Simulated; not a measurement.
# Al2GaSb3: further runs on a relaxed guess, part 2 of 3

The task, for Al2GaSb3: compute bands, density of states and charges, tighten the relaxation and compute its phonons.

DFT PBE, scalar-relativistic, plane waves, PAW. The steps go on from the part before.

**5. A stricter relaxation, on the response runs' mesh and smearing**

The input, input.yaml:

```yaml
crystal:
  lattice:
    - [-2.1999589, 2.1999589, 9.3299394]
    - [2.1999589, -2.1999589, 9.3299394]
    - [2.1999589, 2.1999589, -9.3299394]
  atoms:
    - { symbol: Al, position: [0.666472, 0.666472, 0.0] }
    - { symbol: Al, position: [0.333528, 0.333528, 0.0] }
    - { symbol: Ga, position: [0.0, 0.0, 0.0] }
    - { symbol: Sb, position: [0.25, 0.75, 0.5] }
    - { symbol: Sb, position: [0.916767, 0.416767, 0.5] }
    - { symbol: Sb, position: [0.583233, 0.083233, 0.5] }
basis:
  ecutwfc: 420
kpoints:
  mp_grid: { grid: [10, 10, 10] }
hamiltonian:
  xc: pbe
scf:
  occupations: { method: fixed }
output:
  forces: true
  stress: true
  eigenvalues: true
relax:
  adjacent_minimum: "off"
  f_tol: 0.001
  max_steps: 60
  cell: { stress_tol: 0.01 }
```

Command:

```console
$ dft run input.yaml --threads 4 --pin off --max-ram 8192MiB --backend cpu --events-out ev --progress --plain --runs-dir out
```

Standard output:

```text
Warning: RAYON_NUM_THREADS=4 ignored (pool sized by the plan → 4); use --threads N
basis.fft_grid_basis auto: the FFT boxes are laid along the combinations [[1, 0, 1], [0, 1, 1], [0, 0, 1]] of the cell's own vectors, 4.400, 4.400 and 9.835 Å long. The dense box has 30×30×72 points. Along the cell's own vectors, as sized, it would have 72×72×72, 5.76 times as many. Of the 8 symmetry operations that the crystal satisfies within crystal.symmetry.tolerance (time reversal apart; of a slab, those that keep its plane) the dense box along the cell's own vectors carries 8, and the one as laid loses 6 of those. basis.fft_grid_basis: typed keeps the cell's own vectors: state it where this run's energies or levels are differenced outside the engine with another run's, or held beside a run that keeps those vectors.
Engine: dft, aarch64-unknown-linux-gnu
Pseudopotentials: kind: paw
Pseudopotential: Al, paw, valence charge 3, recommended cutoff 420 eV (normal), Al.paw
Pseudopotential: Ga, paw, valence charge 13, recommended cutoff 420 eV (normal), Ga.paw
Pseudopotential: Sb, paw, valence charge 15, recommended cutoff 420 eV (normal), Sb.paw
Functional definition: PBE
  parameter kappa = 0.804
  parameter beta = 0.06672455060314922
  exchange = pbe_x(kappa = kappa, mu = beta*pi^2/3)
  correlation = pbe_c(beta = beta)
Crystal: 6 atoms, lattice volume = 180.621 Å³
Basis set: ecut = 420 eV, 3591 PW (Γ), FFT grids on a1+a3, a2+a3, a3, exchange–correlation on 60×60×144 points (8 copies of the dense FFT grid, shifted against one another)
Bands: 39, of which v1, the nominal top of the filled ones, is band 32 counted from 1 (31 counted from 0)
Symmetry: 8 space group operations
Space group: I-4m2 (ITA 119), of the structure as read, at distance tolerance 5.7e-5 Å
k-points: 102 of 1000 (time reversal used)
Non-local potential: Al, projectors of the file, l = 0: 2, l = 1: 2, l = 2: 1
Non-local potential: Ga, projectors of the file, l = 0: 2, l = 1: 2, l = 2: 3, l = 3: 1
Non-local potential: Sb, projectors of the file, l = 0: 2, l = 1: 2, l = 2: 2, l = 3: 2
PAW form: soft (Blöchl's): semilocal exchange-correlation on the pseudo side does not see the compensation charge
PAW one-centre angular grid: Al, 110 points (default); XC on 64 Gauss nodes
PAW one-centre angular grid: Ga, 590 points (default); XC on 64 Gauss nodes
PAW one-centre angular grid: Sb, 590 points (default); XC on 64 Gauss nodes
Initial density: superposition of atomic densities (neutral atoms: chi_scale 0, normalization atom), corrected by the library's trained network
Initial wavefunctions: pseudopotential atomic-orbital guess
Functional: x = pbe(κ = 0.804, μ = 0.2195149727645171), c = pbe(β = 0.06672455060314922)
SCF iter   1: F=—  HF=-24312.505978 eV  |F-HF|=—  |Δ(HF+E_count)|=         —  Δρ=1.67e-3  dr2=1.07e-2  ethr=1.77e-3  ⟨swp⟩=5.0  Hψ=13920  notcnv=0  defer=459
preconditioner: auto → Resta (q_TF=auto, 2.295 Å⁻¹)  ε∞=3.4  [insulator: Δε(μ)=0.598 eV  Ē_g=10.472 eV  n_scr=42 (ndim 8)  ℏωp=16.1 eV  f_vac=0.042  ε∞_Penn≈3.4]
SCF iter   2: F=—  HF=-24312.502120 eV  |F-HF|=—  |Δ(HF+E_count)|=   3.86e-3  Δρ=1.02e-3  dr2=3.89e-3  ethr=1.68e-5  ⟨swp⟩=2.2  Hψ=8122  notcnv=0  defer=510
SCF iter   3: F=—  HF=-24312.502252 eV  |F-HF|=—  |Δ(HF+E_count)|=   1.32e-4  Δρ=6.60e-4  dr2=5.75e-4  ethr=6.08e-6  ⟨swp⟩=3.0  Hψ=8072  notcnv=0  defer=510
SCF iter   4: F=—  HF=-24312.501941 eV  |F-HF|=—  |Δ(HF+E_count)|=   3.11e-4  Δρ=2.35e-4  dr2=1.31e-4  ethr=8.98e-7  ⟨swp⟩=2.0  Hψ=6194  notcnv=0  defer=510
SCF iter   5: F=—  HF=-24312.501983 eV  |F-HF|=—  |Δ(HF+E_count)|=   4.25e-5  Δρ=1.15e-4  dr2=2.76e-5  ethr=2.05e-7  ⟨swp⟩=2.0  Hψ=7055  notcnv=0  defer=287
SCF iter   6: F=—  HF=-24312.502058 eV  |F-HF|=—  |Δ(HF+E_count)|=   7.45e-5  Δρ=3.50e-5  dr2=2.10e-6  ethr=4.32e-8  ⟨swp⟩=2.0  Hψ=5525  notcnv=0  defer=222
SCF iter   7: F=—  HF=-24312.502062 eV  |F-HF|=—  |Δ(HF+E_count)|=   3.83e-6  Δρ=6.40e-6  dr2=1.25e-7  ethr=3.29e-9  ⟨swp⟩=2.0  Hψ=7055  notcnv=0  defer=226
SCF iter   8: F=-24312.502062 eV  HF=-24312.502062 eV  |F-HF|=4.79e-9  |Δ(HF+E_count)|=   2.19e-7  Δρ=2.44e-6  dr2=2.14e-8  ethr=1.56e-10  ⟨swp⟩=13.4  Hψ=20331  notcnv=0
SCF 1 converged in 8 iterations: F = -24312.502062 eV  dr2 = 2.14e-8
relax step   1: F+E_penalty+E_count = -24312.50206180 eV  Δ(F+E_penalty+E_count) = +0.000e0 eV  max|allowed force component| = 1.604e-3 eV/Å  Δτ_max = 0.0000 Å  P = +0.001 GPa  Ω = 180.621 Å³  (8 SCF iters, dr2 threshold 1.00e-7 eV, accepted)
Crystal: 6 atoms, lattice volume = 180.625 Å³
Initial density: handed on by an earlier stage of this run
Initial wavefunctions: those handed on with the density
iter 1 solved again at ethr=2.02e-9 eV; its pass at ethr=3.10e-3 eV (dr2=1.29e-6 eV) is discarded
SCF iter   1: F=—  HF=-24312.502003 eV  |F-HF|=—  |Δ(HF+E_count)|=         —  Δρ=3.30e-5  dr2=1.40e-6  ethr=2.02e-9  ⟨swp⟩=2.5  Hψ=15453  notcnv=0  defer=191
preconditioner: auto → Resta (q_TF=auto, 2.295 Å⁻¹)  ε∞=3.4  [insulator: Δε(μ)=0.601 eV  Ē_g=10.472 eV  n_scr=42 (ndim 8)  ℏωp=16.1 eV  f_vac=0.033  ε∞_Penn≈3.4]
SCF iter   2: F=—  HF=-24312.502060 eV  |F-HF|=—  |Δ(HF+E_count)|=   5.63e-5  Δρ=1.87e-5  dr2=5.04e-7  ethr=2.02e-9  ⟨swp⟩=2.0  Hψ=4101  notcnv=0  defer=191
SCF iter   3: F=—  HF=-24312.502060 eV  |F-HF|=—  |Δ(HF+E_count)|=   4.15e-8  Δρ=2.63e-6  dr2=1.72e-8  ethr=7.87e-10  ⟨swp⟩=2.0  Hψ=4594  notcnv=0  defer=191
SCF iter   4: F=—  HF=-24312.502060 eV  |F-HF|=—  |Δ(HF+E_count)|=   1.58e-9  Δρ=1.21e-6  dr2=2.44e-9  ethr=2.68e-11  ⟨swp⟩=2.0  Hψ=7044  notcnv=0  defer=191
SCF iter   5: F=—  HF=-24312.502060 eV  |F-HF|=—  |Δ(HF+E_count)|=   1.08e-9  Δρ=5.39e-7  dr2=7.27e-10  ethr=3.82e-12  ⟨swp⟩=2.0  Hψ=5521  notcnv=0  defer=191
SCF iter   6: F=-24312.502060 eV  HF=-24312.502060 eV  |F-HF|=1.38e-10  |Δ(HF+E_count)|=  6.08e-10  Δρ=1.87e-7  dr2=1.04e-10  ethr=1.00e-12  ⟨swp⟩=7.3  Hψ=20622  notcnv=0
SCF 2 converged in 6 iterations: F = -24312.502060 eV  dr2 = 1.04e-10
relax step   2: F+E_penalty+E_count = -24312.50205979 eV  Δ(F+E_penalty+E_count) = +2.005e-6 eV  max|allowed force component| = 3.243e-3 eV/Å  Δτ_max = 0.0008 Å  P = +0.000 GPa  Ω = 180.625 Å³  energy of the carried Pulay correction = -8.635e-7 eV  (6 SCF iters, dr2 threshold 1.61e-10 eV, rejected (line search))
Crystal: 6 atoms, lattice volume = 180.623 Å³
iter 1 solved again at ethr=8.75e-10 eV; its pass at ethr=3.10e-3 eV (dr2=5.60e-7 eV) is discarded
SCF iter   1: F=—  HF=-24312.502006 eV  |F-HF|=—  |Δ(HF+E_count)|=         —  Δρ=2.17e-5  dr2=6.04e-7  ethr=8.75e-10  ⟨swp⟩=2.0  Hψ=15307  notcnv=0  defer=191
preconditioner: auto → Resta (q_TF=auto, 2.295 Å⁻¹)  ε∞=3.4  [insulator: Δε(μ)=0.601 eV  Ē_g=10.472 eV  n_scr=42 (ndim 8)  ℏωp=16.1 eV  f_vac=0.032  ε∞_Penn≈3.4]
SCF iter   2: F=—  HF=-24312.502063 eV  |F-HF|=—  |Δ(HF+E_count)|=   5.64e-5  Δρ=1.27e-5  dr2=2.25e-7  ethr=8.75e-10  ⟨swp⟩=2.0  Hψ=4645  notcnv=0  defer=191
SCF iter   3: F=—  HF=-24312.502063 eV  |F-HF|=—  |Δ(HF+E_count)|=   7.39e-9  Δρ=1.31e-6  dr2=6.20e-9  ethr=3.52e-10  ⟨swp⟩=2.0  Hψ=4570  notcnv=0  defer=191
SCF iter   4: F=—  HF=-24312.502063 eV  |F-HF|=—  |Δ(HF+E_count)|=  8.40e-10  Δρ=7.96e-7  dr2=1.08e-9  ethr=9.69e-12  ⟨swp⟩=2.0  Hψ=5521  notcnv=0  defer=191
SCF iter   5: F=—  HF=-24312.502063 eV  |F-HF|=—  |Δ(HF+E_count)|=  4.22e-10  Δρ=3.37e-7  dr2=2.18e-10  ethr=1.69e-12  ⟨swp⟩=2.0  Hψ=5521  notcnv=0  defer=191
SCF iter   6: F=—  HF=-24312.502063 eV  |F-HF|=—  |Δ(HF+E_count)|=  1.86e-10  Δρ=1.22e-7  dr2=4.32e-11  ethr=1.00e-12  ⟨swp⟩=2.0  Hψ=5068  notcnv=0  defer=191
SCF iter   7: F=—  HF=-24312.502063 eV  |F-HF|=—  |Δ(HF+E_count)|=  4.73e-11  Δρ=4.26e-8  dr2=5.24e-12  ethr=1.00e-12  ⟨swp⟩=1.0  Hψ=3787  notcnv=0  defer=191
SCF iter   8: F=-24312.502063 eV  HF=-24312.502063 eV  |F-HF|=3.64e-12  |Δ(HF+E_count)|=  1.82e-11  Δρ=1.09e-8  dr2=2.53e-13  ethr=1.00e-12  ⟨swp⟩=9.8  Hψ=21921  notcnv=0
SCF 3 converged in 8 iterations: F = -24312.502063 eV  dr2 = 2.53e-13
relax step   3: F+E_penalty+E_count = -24312.50206269 eV  Δ(F+E_penalty+E_count) = -8.881e-7 eV  max|allowed force component| = 1.950e-4 eV/Å  Δτ_max = 0.0002 Å  P = +0.000 GPa  Ω = 180.623 Å³  energy of the carried Pulay correction = -5.031e-7 eV  (8 SCF iters, accepted)
Initial wavefunctions: pseudopotential atomic-orbital guess (no wavefunctions were taken with the density)
iter 1 solved again at ethr=3.46e-7 eV; its pass at ethr=3.10e-3 eV (dr2=2.22e-4 eV) is discarded
SCF iter   1: F=—  HF=-24312.501924 eV  |F-HF|=—  |Δ(HF+E_count)|=         —  Δρ=3.68e-5  dr2=5.15e-8  ethr=3.46e-7  ⟨swp⟩=3.0  Hψ=23885  notcnv=0  defer=504
eigensolver tolerance schedule: the retry pair's looser diagonalisation over-reported the residual by 4297.53 of it (diagonalisation noise at 0.92 of the residual, at the tolerance the schedule requests for it); recorded, not acted on — ethr = c·dr2/N_el stays at c = 1.0e-1
preconditioner: auto → Resta (q_TF=auto, 2.295 Å⁻¹)  ε∞=3.4  [insulator: Δε(μ)=0.601 eV  Ē_g=10.476 eV  n_scr=42 (ndim 8)  ℏωp=16.1 eV  f_vac=0.032  ε∞_Penn≈3.4]
SCF iter   2: F=—  HF=-24312.502043 eV  |F-HF|=—  |Δ(HF+E_count)|=   1.18e-4  Δρ=1.85e-5  dr2=1.35e-8  ethr=8.05e-11  ⟨swp⟩=2.8  Hψ=7401  notcnv=0  defer=448
SCF iter   3: F=—  HF=-24312.502063 eV  |F-HF|=—  |Δ(HF+E_count)|=   2.07e-5  Δρ=1.42e-6  dr2=1.78e-9  ethr=2.11e-11  ⟨swp⟩=2.3  Hψ=5356  notcnv=0  defer=448
SCF iter   4: F=—  HF=-24312.502063 eV  |F-HF|=—  |Δ(HF+E_count)|=   9.83e-8  Δρ=2.22e-7  dr2=1.14e-10  ethr=2.78e-12  ⟨swp⟩=2.3  Hψ=6118  notcnv=0  defer=448
SCF iter   5: F=—  HF=-24312.502063 eV  |F-HF|=—  |Δ(HF+E_count)|=  2.33e-10  Δρ=8.01e-8  dr2=1.69e-11  ethr=1.00e-12  ⟨swp⟩=1.0  Hψ=3793  notcnv=0  defer=448
SCF iter   6: F=-24312.502063 eV  HF=-24312.502063 eV  |F-HF|=0.00e0  |Δ(HF+E_count)|=  7.28e-12  Δρ=2.76e-8  dr2=1.04e-12  ethr=1.00e-12  ⟨swp⟩=13.5  Hψ=24957  notcnv=0
SCF 4 converged in 6 iterations: F = -24312.502063 eV  dr2 = 1.04e-12
relax step   4: F+E_penalty+E_count = -24312.50206340 eV  Δ(F+E_penalty+E_count) = -7.139e-7 eV  max|allowed force component| = 1.948e-4 eV/Å  Δτ_max = 0.0000 Å  P = +0.000 GPa  Ω = 180.623 Å³  stress off target by 1.65e-3 GPa  SCF on the basis re-selected at this cell (its energy is not comparable with the rows above)  (6 SCF iters)
basis re-selected at this cell: Δ(F+E_penalty+E_count) = -7.139e-7 eV, ΔP = -0.000 GPa vs the last step (what re-selecting the basis moved, of the pressure what is left beyond the Pulay correction that the steps carried, after the strain that the cell walked since its last selection, with what the two solves' SCF thresholds leave and, on support functions, any second-order correction that the steps lacked; it is no measure of the basis error at this ecutwfc). This SCF's stress stands 1.65e-3 GPa from its target on what of the cell is left free (relax.cell.stress_tol is 1.00e-2 GPa) and its largest allowed force component is 1.95e-4 eV/Å (relax.f_tol is 1.00e-3 eV/Å): within both
SCF converged after 6 iterations
Free energy (F): -24312.502063 eV
Harris-Foulkes:  -24312.502063 eV  (|F-HF|=0.00e0)
Internal energy: -24312.502063 eV  (E = F + TS)
E sigma→0 (E₀):  -24312.502063 eV
Fermi energy:    6.217718 eV
--- Per-component energies (eV) ---
  E_band       = -705.610448
  E_kinetic    = 779.653818
  E_local      = -8424.813604  (includes V_loc(G=0)·N_el)
  E_nonlocal   = 1535.286339
  E_hartree    = 3857.743200
  E_xc         = -560.911020
  E_vxc        = -400.845911  (∫ρ·V_xc dr)
  E_paw        = -16654.172014  (= ΣΔE_a)
  E_vpaw       = -1910.377420  (= ΣTr[D̂ρ^β])
  E_aug_tail   = -0.000126  (compensation charges beyond the density's cutoff)
  E_ewald      = -4845.288655
  E_smearing   = -0.000000  (= −TS)
  E_closure    = 0.000000  (closes the sum)
  Σ components = -24312.502063   (vs F -24312.502063, Δ=0.00e0)
--- Forces (eV/Å), atoms counted from 1 ---
  atom   1  Al    -0.00000000    -0.00000000     0.00014708
  atom   2  Al    -0.00000000    -0.00000000    -0.00014708
  atom   3  Ga    -0.00000000    -0.00000000     0.00000000
  atom   4  Sb     0.00000000     0.00000000     0.00000000
  atom   5  Sb     0.00000000     0.00000000    -0.00019477
  atom   6  Sb     0.00000000     0.00000000     0.00019477
  max |Σ_I F_I| component: 4.86e-17 eV/Å
--- Stress (GPa, compression-positive) ---
        0.001219      -0.000000       0.000000
       -0.000000       0.001219       0.000000
        0.000000       0.000000      -0.001647
  P = ⅓ Tr σ = 0.0003 GPa (0.003 kbar)
--- Band table (eV; the first three rows and the last of 102) ---
  k-point 0: bands = ["-22.1493", "-22.1489", "-22.1489", "-22.1485", "-22.1283", "-22.1283", "-22.1238", "-22.1225", "-22.1185", "-22.1182", "-22.0576", "-22.0550", "-22.0550", "-22.0409", "-22.0374", "-8.5232", "-8.4938", "-8.4938", "-8.4675", "-8.4607", "-4.5078", "-3.3216", "-3.1875", "1.3938", "1.9407", "4.3589", "4.3589", "4.4102", "4.4102", "6.2096", "6.2177", "6.2177", "6.8188", "7.5238", "7.6458", "8.4711", "8.5150", "9.2087", "9.2087"]
  k-point 1: bands = ["-22.1493", "-22.1488", "-22.1486", "-22.1480", "-22.1286", "-22.1283", "-22.1238", "-22.1227", "-22.1182", "-22.1179", "-22.0570", "-22.0551", "-22.0551", "-22.0407", "-22.0376", "-8.5214", "-8.4959", "-8.4938", "-8.4669", "-8.4614", "-4.3861", "-3.2479", "-3.1179", "1.2493", "1.7967", "3.9642", "4.0193", "4.4087", "4.4470", "4.9876", "5.8324", "5.8366", "7.8271", "8.2921", "8.3146", "8.9193", "8.9442", "8.9855", "9.7574"]
  k-point 2: bands = ["-22.1501", "-22.1485", "-22.1473", "-22.1468", "-22.1293", "-22.1282", "-22.1240", "-22.1232", "-22.1173", "-22.1171", "-22.0558", "-22.0554", "-22.0550", "-22.0401", "-22.0380", "-8.5174", "-8.5010", "-8.4929", "-8.4655", "-8.4633", "-4.0310", "-3.0494", "-2.9338", "0.9037", "1.4714", "3.3254", "3.3803", "3.5218", "4.5733", "4.6244", "5.1439", "5.1462", "8.0208", "8.9226", "9.4191", "9.4428", "9.7697", "9.8834", "10.4224"]
  k-point 101: bands = ["-22.1493", "-22.1489", "-22.1489", "-22.1484", "-22.1283", "-22.1283", "-22.1237", "-22.1225", "-22.1185", "-22.1182", "-22.0576", "-22.0550", "-22.0550", "-22.0409", "-22.0374", "-8.5233", "-8.4938", "-8.4938", "-8.4675", "-8.4607", "-4.2636", "-4.0656", "-2.5031", "0.4251", "3.7308", "4.0205", "4.0205", "4.2047", "5.3098", "5.3098", "5.4394", "5.4394", "7.4465", "7.5202", "8.1000", "8.4260", "9.0881", "9.2297", "10.4170"]
--- Relaxed structure (3 steps of the walk, 2 accepted, 1 SCFs on fresh bases) ---
  F+E_penalty+E_count = -24312.50206340 eV   max|allowed force component| = 1.948e-4 eV/Å   (the final SCF, on the basis selected at the relaxed cell)
  cell:  # Å, volume = 180.6234 Å³
    - [-2.2000786629254887, 2.2000786629254887, 9.329054405382633]
    - [2.2000786629254887, -2.2000786629254887, 9.329054405382633]
    - [2.2000786629254887, 2.2000786629254887, -9.329054405382633]
  atoms:
    - { symbol: Al, position: [0.6664847462916773, 0.6664847462916773, 1.875262828484301e-20] }
    - { symbol: Al, position: [0.3335152537083227, 0.3335152537083227, 1.1635161247885095e-20] }
    - { symbol: Ga, position: [4.841948975598914e-22, 4.84194897560257e-22, 3.784450236373697e-34] }
    - { symbol: Sb, position: [0.2500000000000001, 0.75, 0.5] }
    - { symbol: Sb, position: [0.9167552518255302, 0.41675525182553, 0.5000000000000001] }
    - { symbol: Sb, position: [0.58324474817447, 0.08324474817447008, 0.5] }
```

Wall time 83 s (4 threads of Arm Neoverse V2, shared host); peak memory 0.86 GiB.

Step by step:

```csv
step,E - E(step 1) (eV/cell),largest force component (eV/Å),pressure (GPa),volume (Å³)
1,0.0000,0.0016,0.00,180.62
2,0.0000,0.0032,0.00,180.63
3,0.0000,0.0002,0.00,180.62
4,0.0000,0.0002,0.00,180.62
```

Step 1 is the start. Step 4 repeats the geometry before it on a plane-wave basis chosen anew for that cell, so its energy need not be comparable with the rows above. Step 2 was tried and not accepted.

Lengths and angles in the start's conventional setting:

|  | before | after | change |
| --- | --- | --- | --- |
| a (Å) | 4.400 | 4.400 | 0.0 % |
| b (Å) | 4.400 | 4.400 | 0.0 % |
| c (Å) | 18.660 | 18.658 | 0.0 % |
| volume (Å³/atom) | 30.10 | 30.10 | 0.0 % |
| shortest distance (Å) | 2.693 | 2.693 | 0.0 % |
| space group (0.01 Å) | I-4m2 | I-4m2 | same |

Forces and stress were held to the start's 8 operations: a distortion of lower symmetry was not tested.

[end of part 2 of 3]
